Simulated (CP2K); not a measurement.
# Two attempts at C2H8AlNS (SMILES [NH3+][AlH-]1[CH2]C[S]1)

Wanted: energy and gradient of C2H8AlNS, GFN2-xTB.

The results are computed with CP2K 2026.2.

4 further runs of the same task are left out: 4 set aside as unsound or not needed.

## 1. The structure to begin with

C2H8AlNS has 13 atoms, charge 0, and is taken as a singlet. SMILES: `[NH3+][AlH-]1[CH2]C[S]1`. Geometry: a GFN2-xTB relaxation, a rough one for these elements and not checked as a minimum.

Bond lengths: N1–Al2 2.085 Å, Al2–C3 2.011 Å, C3–C4 1.546 Å, Al2–S5 2.222 Å, C4–S5 1.859 Å, N1–H6 1.020 Å, N1–H7 1.017 Å, N1–H8 1.020 Å, Al2–H9 1.537 Å, C3–H10 1.094 Å, C3–H11 1.099 Å, C4–H12 1.088 Å, C4–H13 1.090 Å. Some angles: N1–Al2–C3 111.7°, N1–Al2–S5 103.2°, C3–Al2–S5 82.1°, Al2–C3–C4 89.5°, C3–C4–S5 109.4°, Al2–S5–C4 75.9°, N1–Al2–H9 97.5°, C3–Al2–H9 132.8°, S5–Al2–H9 127.2°, Al2–N1–H6 111.2°.

## 2. Try one

molecule.xyz reads:

```xyz
13

N     -2.143890     0.190400     0.372170
Al    -0.134890     0.614650     0.733990
C      1.058120    -0.903470     0.171570
C      1.656280    -0.005870    -0.935620
S      0.556800     1.470650    -1.195880
H     -2.264860    -0.294200    -0.517500
H     -2.634020    -0.330120     1.095560
H     -2.587290     1.104790     0.282670
H     -0.322390     1.357020     2.066710
H      1.863890    -1.311370     0.789590
H      0.575600    -1.772120    -0.297810
H      1.737950    -0.498800    -1.902610
H      2.638700     0.378440    -0.662870
```

molecule.inp reads:

```
&FORCE_EVAL
  METHOD Quickstep
  &DFT
    CHARGE 0
    MULTIPLICITY 1
    &QS
      METHOD XTB
      EPS_DEFAULT 1.0E-10
      &XTB
        GFN_TYPE TBLITE
        &TBLITE
          METHOD GFN2
        &END TBLITE
        CHECK_ATOMIC_CHARGES F
      &END XTB
    &END QS
    &POISSON
      PERIODIC NONE
      POISSON_SOLVER ANALYTIC
    &END POISSON
    &SCF
      SCF_GUESS ATOMIC
      EPS_SCF 1.0E-06
      MAX_SCF 2
      ADDED_MOS 8
      &DIAGONALIZATION
        ALGORITHM STANDARD
      &END DIAGONALIZATION
      &MIXING
        METHOD DIRECT_P_MIXING
        ALPHA 0.4
      &END MIXING
      &SMEAR ON
        METHOD FERMI_DIRAC
        ELECTRONIC_TEMPERATURE [K] 300
      &END SMEAR
    &END SCF
    ! extra output
    &PRINT
      &MOMENTS
        PERIODIC F
        REFERENCE COM
        MAX_MOMENT 1
      &END MOMENTS
      &MO ON
        ENERGIES T
        OCCUPATION_NUMBERS T
        NDIGITS 6
        &EACH
          QS_SCF 0
        &END EACH
        ADD_LAST NUMERIC
      &END MO
      &HIRSHFELD OFF
      &END HIRSHFELD
    &END PRINT
  &END DFT
  &SUBSYS
    ! vacuum box
    &CELL
      ABC [angstrom] 13.3 11.2 12
      PERIODIC NONE
    &END CELL
    &TOPOLOGY
      COORD_FILE_NAME molecule.xyz
      COORD_FILE_FORMAT XYZ
      &CENTER_COORDINATES
      &END CENTER_COORDINATES
    &END TOPOLOGY
  &END SUBSYS
  &PRINT
    &FORCES ON
    &END FORCES
  &END PRINT
&END FORCE_EVAL

&GLOBAL
  PROJECT_NAME molecule
  RUN_TYPE ENERGY_FORCE
  PRINT_LEVEL MEDIUM
&END GLOBAL
```

The run is started by

```
$ OMP_NUM_THREADS=1 cp2k.psmp molecule.inp > molecule.out
```

Output:

```text
CP2K| version string:                                       CP2K version 2026.2
 CP2K| Input file name                                              molecule.inp

 GLOBAL| Basis set file name                                           BASIS_SET
 GLOBAL| Potential file name                                           POTENTIAL
 GLOBAL| Coordinate file name                                       molecule.xyz
 GLOBAL| Method name                                                        CP2K
 GLOBAL| Project name                                                   molecule
 GLOBAL| Run type                                                   ENERGY_FORCE
 GLOBAL| FFT library                                                       FFTW3
 GLOBAL| Diagonalization library                                       ScaLAPACK
 GLOBAL| Global print level                                               MEDIUM
 GLOBAL| Total number of message passing processes                             1
 GLOBAL| Number of threads for this process                                    1
 GLOBAL| CPU model name                                                  UNKNOWN

[... 48 lines left out ...]
 xTB| tblite SCC mixer min weight:                                     1.000E+00
[... 1 line left out ...]
 xTB| tblite SCC mixer weight factor:                                  1.000E-02
[... 156 lines left out ...]
  Core Hamiltonian energy:                                    -15.77334239440637
[... 1 line left out ...]
  Electrostatic energy:                                         0.73926660395701
[... 1 line left out ...]
  Non-self consistent dispersion energy:                        0.00001983629378
[... 2 lines left out ...]
  Fermi energy:                                                -0.22727574504783
[... 1 line left out ...]
  Total energy:                                               -14.87997120298474
  Total energy (extrapolated to T->0):                        -14.87997120298474

 *******************************************************************************
 *   ___                                                                       *
 *  /   \                                                                      *
 * [ABORT]                                                                     *
 *  \___/     SCF run NOT converged. To continue the calculation regardless,   *
 *    |             please set the keyword IGNORE_CONVERGENCE_FAILURE.         *
 *  O/|                                                                        *
 * /| |                                                                        *
 * / \                                                            qs_scf.F:702 *
 *******************************************************************************

 ===== Routine Calling Stack =====

            4 scf_env_do_scf
            3 qs_energies
            2 qs_forces
            1 CP2K

Program received signal SIGABRT: Process abort signal.

Backtrace for this error:
#0  0x4d53c9ccf957 in ???
#1  0x4d53ea584cac in __pthread_kill_implementation
#2  0x4d53ea52bfb7 in raise
#3  0x4d53ea515d37 in abort
#4  0x4d53ca3a2d83 in ???
#5  0x4d53ca3a4297 in ???
#6  0x4d53cb2799ab in ???
#7  0x4d53cb283c7b in ???
#8  0x4d53cb0f555b in ???
#9  0x4d53c9f84d13 in ???
#10  0x4d53c9d7a0cf in ???
#11  0x4d53ca65745f in ???
#12  0x4d53ca659d0b in ???
#13  0x4d53c9d70db3 in ???
#14  0x4d53c9d6ef13 in ???
#15  0x4d53ea516573 in __libc_start_call_main
#16  0x4d53ea516657 in __libc_start_main_impl
#17  0x4d53c9d6f06f in ???
#18  0xffffffffffffffff in ???
```

Wall time 0.38 s (1 thread of Arm Neoverse N1, shared host); peak memory 0.14 GiB.

## 3. What went wrong

No converged result was reached.

The log says `\___/     SCF run NOT converged. To continue the calculation regardless,`. What is wrong: few scf steps. Among its listed settings the sound run differs in this, and the input shows the rest: iteration cap 150 in place of 2.

## 4. Second attempt

molecule.xyz is that of step 2.

Changes to molecule.inp since step 2:

```diff
@@ -3,4 +3,2 @@
   &DFT
-    CHARGE 0
-    MULTIPLICITY 1
     &QS
@@ -23,3 +21,3 @@
       EPS_SCF 1.0E-06
-      MAX_SCF 2
+      MAX_SCF 150
       ADDED_MOS 8
@@ -37,3 +35,2 @@
     &END SCF
-    ! extra output
     &PRINT
@@ -58,5 +55,4 @@
   &SUBSYS
-    ! vacuum box
     &CELL
-      ABC [angstrom] 13.3 11.2 12
+      ABC 13.3 11.2 12
       PERIODIC NONE
@@ -77,3 +73,3 @@
 &GLOBAL
-  PROJECT_NAME molecule
+  PROJECT molecule
   RUN_TYPE ENERGY_FORCE
```

The run is started by

```
$ OMP_NUM_THREADS=1 cp2k.psmp -i molecule.inp > molecule.out 2>&1
```

Output:

```text
CP2K| version string:                                       CP2K version 2026.2
[...]
 GLOBAL| Method name                                                        CP2K
[...]
 GLOBAL| Run type                                                   ENERGY_FORCE
[...]
                             - Atoms:                                         13
[...]
                             - Spherical basis functions:                     38
[...]
 Number of electrons:                                                         30
[...]
  *** SCF run converged in    17 steps ***
[...]
  Fermi energy:                                                -0.20668491397900
[...]
 TB_DIPOLE| Moment [Debye]         -5.72182372      -2.57010273       1.33619810
 TB_DIPOLE| Derivative [a.u.]       0.00000000       0.00000000       0.00000000
[...]
 ENERGY| Total FORCE_EVAL ( QS ) energy [hartree]            -15.605132769511041
 FORCES| Atomic forces [hartree/bohr]
 FORCES|   Atom     x               y               z               |f|
 FORCES|      1  5.89807502E-05  1.56514985E-06  1.27429871E-06   5.90152728E-05
 FORCES|      2 -5.42770678E-05 -5.68573263E-05  3.26768736E-05   8.51265747E-05
 FORCES|      3  2.43110844E-04 -2.03031294E-04 -1.07612595E-05   3.16923324E-04
 FORCES|      4 -3.49441436E-05 -9.73988729E-05 -1.53248303E-05   1.04606329E-04
 FORCES|      5  6.57714911E-05  5.62178055E-05 -5.10007960E-05   1.00436109E-04
 FORCES|      6 -6.34774510E-05  5.65529556E-05  1.38729649E-04   1.62706911E-04
 FORCES|      7  8.12308415E-05  8.06967818E-05 -8.93863811E-05   1.45259579E-04
 FORCES|      8  2.85313565E-06 -1.37913517E-04 -1.97365336E-05   1.39347799E-04
 FORCES|      9 -3.58177926E-05  2.69046059E-06 -3.60902753E-05   5.09181776E-05
 FORCES|     10 -2.36306442E-04  8.82054348E-05 -1.02387136E-04   2.72220607E-04
 FORCES|     11 -1.44328848E-05  7.65496862E-05  6.66521113E-05   1.02521542E-04
 FORCES|     12 -3.85130840E-05  7.48877624E-05  9.32951742E-05   1.25679848E-04
 FORCES|     13  2.58218031E-05  5.78349726E-05 -7.94089469E-06   6.38334346E-05
[...]
```

It took 0.52 s on 1 thread of Arm Neoverse N1, shared host; peak memory 0.14 GiB.

## 5. Outcome

At GFN2-xTB:

```
                                 quantity         value
                             total energy  -15.60513 Eh
dipole moment (from atomic charges alone)        6.41 D
                              HOMO energy      -9.19 eV
                              LUMO energy      -4.73 eV
                            HOMO–LUMO gap       4.46 eV
                 largest force on an atom    0.016 eV/Å
```

The dipole comes from point charges on the atoms alone, without atomic dipoles, so it is partial.
